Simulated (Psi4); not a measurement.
**CH2BCl2 (SMILES [CH2]B(Cl)Cl): U-wB97X-V/aug-cc-pVDZ**

What is the vertical electron affinity of CH2BCl2 at U-wB97X-V/aug-cc-pVDZ? 

The calculation is run with Psi4 1.11.

2 further runs of the same task are left out: 2 set aside as unsound or not needed.

### Step 1. The structure to begin with

The species is CH2BCl2 (6 atoms), meant as a doublet with charge 0. SMILES: `[CH2]B(Cl)Cl`. The shape is that of a GFN2-xTB optimisation.

Bond lengths: C1–B2 1.494 Å, B2–Cl3 1.742 Å, B2–Cl4 1.742 Å, C1–H5 1.077 Å, C1–H6 1.077 Å. Angles: C1–B2–Cl3 121.0°, C1–B2–Cl4 120.9°, Cl3–B2–Cl4 118.0°, B2–C1–H5 122.9°, B2–C1–H6 122.9°, H5–C1–H6 114.2°.

### Step 2. The energy at U-wB97X-V/aug-cc-pVDZ

Contents of ch2bcl2.xyz:

```xyz
6
CH2BCl2
C     -0.093530     0.844010    -0.051280
B      0.070010    -0.637970     0.039860
Cl     1.103090    -1.354990     1.244670
Cl    -0.767720    -1.700770    -1.056820
H      0.409700     1.529570     0.609410
H     -0.721560     1.320150    -0.785830
```

Contents of run_ase.py:

```python
import numpy as np
from ase.calculators.psi4 import Psi4
from ase.io import read

a = read('ch2bcl2.xyz')
calc = Psi4(atoms=a, method='wb97x-v', basis='aug-cc-pVDZ', memory='1600MB', num_threads=1, charge=0, multiplicity=2, label='ch2bcl2', reference='uks')
calc.psi4.set_options({'puream': True, 'e_convergence': 1e-09, 'd_convergence': 1e-08, 'scf_type': 'pk', 'dft_radial_points': 99, 'dft_spherical_points': 590, 'maxiter': 200})
a.calc = calc

print(f'energy: {a.get_potential_energy():.6f} eV')
```

Run with:

```console
$ python run_ase.py
```

ch2bcl2.dat (excerpt; [...] marks lines left out):

```text
[...]
  Running in c1 symmetry.
[...]
  Nuclear repulsion =  170.956222912649821
[...]
  Multiplicity = 2
[...]
  Nalpha       = 24
  Nbeta        = 23
[...]
    Number of basis functions: 118
[...]
   @UKS iter   1:  -984.33769524854199   -3.87405e-01   3.75939e-03 ADIIS/DIIS
[...]
   @UKS iter  12:  -984.45991279178531   -1.86446e-11   6.83848e-09 DIIS
[...]
   @S^2 Observed:                7.527905151E-01
[...]
    Orbital Energies [Eh]
    ---------------------
    Alpha Occupied:
       1A   -101.540111     2A   -101.540009     3A    -10.321370
       4A     -9.570101     5A     -9.569996     6A     -7.322698
       7A     -7.322593     8A     -7.318065     9A     -7.317963
      10A     -7.315535    11A     -7.315431    12A     -6.947836
      13A     -1.003510    14A     -0.961167    15A     -0.856237
      16A     -0.630026    17A     -0.582156    18A     -0.548397
      19A     -0.507556    20A     -0.502312    21A     -0.439430
      22A     -0.438111    23A     -0.419059    24A     -0.375154
    Alpha Virtual:
      25A      0.034112    26A      0.051673    27A      0.055669
[...]
  @UKS Final Energy:  -984.45991279178531
   => Energetics <=
    Nuclear Repulsion Energy =            170.9562229126498210
    One-Electron Energy =               -1696.2256182112214447
    Two-Electron Energy =                 590.3394065709844654
    DFT Exchange-Correlation Energy =     -49.7219896201773963
    Empirical Dispersion Energy =           0.0000000000000000
    VV10 Nonlocal Energy =                  0.1920655559793389
    Total Energy =                       -984.4599127917853139
[...]
 Multipole Moments:
 ------------------------------------------------------------------------------------
     Multipole            Electronic (a.u.)      Nuclear  (a.u.)        Total (a.u.)
 ------------------------------------------------------------------------------------
 L = 1.  Multiply by 2.5417464519 to convert [e a0] to [Debye]
 Dipole X            :          0.4770765           -0.5601819           -0.0831053
 Dipole Y            :         -4.3437162            5.1110132            0.7672970
 Dipole Z            :          0.2690995           -0.3158401           -0.0467405
 Magnitude           :                                                    0.7731984
[...]
```

Standard output:

```text
energy: -26788.518712 eV
```

It took 2.1 min on 1 thread of Intel Xeon Platinum 8375C at 2.90GHz (Ice Lake), shared host; peak memory 1 GiB.

### Step 3. The singlet anion at the same level

Contents of job.dat:

```
memory 1600 MB

molecule molecule1 {
  -1 1
  C     -0.17674608     1.59494775    -0.09690516
  B      0.13229973    -1.20558858     0.07532448
  Cl     2.08453799    -2.56056000     2.35208542
  Cl    -1.45078054    -3.21398950    -1.99710036
  H      0.77422079     2.89046839     1.15161800
  H     -1.36355078     2.49472194    -1.48500348
  units au
  symmetry c1
}

set globals {
  basis                aug-cc-pVDZ
  puream               true
  e_convergence        1e-09
  d_convergence        1e-08
  scf_type             pk
  dft_radial_points    99
  dft_spherical_points 590
}

result, w = energy('wb97x-v', return_wfn=True)
print_variables()
```

Run with:

```console
$ psi4 -n 1 job.dat job.out
```

job.out (excerpt; [...] marks lines left out):

```text
[...]
  Running in c1 symmetry.
[...]
  Nuclear repulsion =  170.956222992899512
[...]
  Multiplicity = 1
[...]
  Nalpha       = 24
  Nbeta        = 24
[...]
    Number of basis functions: 118
[...]
   @RKS iter   1:  -984.21312280684788   -2.62833e-01   6.31139e-03 DIIS/ADIIS
[...]
   @RKS iter  12:  -984.53605677723635   -6.82121e-12   4.62080e-09 DIIS
[...]
    Orbital Energies [Eh]
    ---------------------
    Doubly Occupied:
       1A   -101.339936     2A   -101.339817     3A    -10.036152
       4A     -9.370635     5A     -9.370512     6A     -7.123048
       7A     -7.122925     8A     -7.117597     9A     -7.117475
      10A     -7.116971    11A     -7.116849    12A     -6.694747
      13A     -0.800179    14A     -0.761787    15A     -0.577607
      16A     -0.413620    17A     -0.349729    18A     -0.315255
      19A     -0.294751    20A     -0.280608    21A     -0.245924
      22A     -0.226110    23A     -0.221695    24A     -0.087388
[...]
  @RKS Final Energy:  -984.53605677723635
   => Energetics <=
    Nuclear Repulsion Energy =            170.9562229928995123
    One-Electron Energy =               -1706.2910561346000122
    Two-Electron Energy =                 600.4333901282177521
    DFT Exchange-Correlation Energy =     -49.8286863954094628
    Empirical Dispersion Energy =           0.0000000000000000
    VV10 Nonlocal Energy =                  0.1940726316558604
    Total Energy =                       -984.5360567772363538
[...]
 Multipole Moments:
 ------------------------------------------------------------------------------------
     Multipole            Electronic (a.u.)      Nuclear  (a.u.)        Total (a.u.)
 ------------------------------------------------------------------------------------
 L = 1.  Multiply by 2.5417464519 to convert [e a0] to [Debye]
 Dipole X            :          0.6807636           -0.5601819            0.1205817
 Dipole Y            :         -6.1873728            5.1110132           -1.0763596
 Dipole Z            :          0.3815734           -0.3158401            0.0657333
 Magnitude           :                                                    1.0850856
[...]
```

It took 1.9 min on 1 thread of Intel Xeon Platinum 8375C at 2.90GHz (Ice Lake), shared host; peak memory 0.97 GiB.

### Step 4. Summary of results

Level: U-wB97X-V/aug-cc-pVDZ.

| quantity | value |
| --- | --- |
| doublet CH2BCl2: total energy | -984.45991 Eh |
| doublet CH2BCl2: dipole moment | 1.97 D |
| doublet CH2BCl2: HOMO energy (highest over α and β) | -10.21 eV |
| doublet CH2BCl2: LUMO energy (lowest over α and β) | -1.86 eV |
| doublet CH2BCl2: ⟨S²⟩ | 0.753 |
| singlet anion: total energy | -984.53606 Eh |
| singlet anion: HOMO energy | -2.38 eV |
| singlet anion: LUMO energy | 4.25 eV |
| singlet anion: HOMO–LUMO gap (to an unbound level, set by the basis) | 6.62 eV |
| vertical electron affinity (to the singlet anion) | 2.072 eV |

**Reading.** At fixed nuclei the extra electron is bound by 2.07 eV (200 kJ/mol).
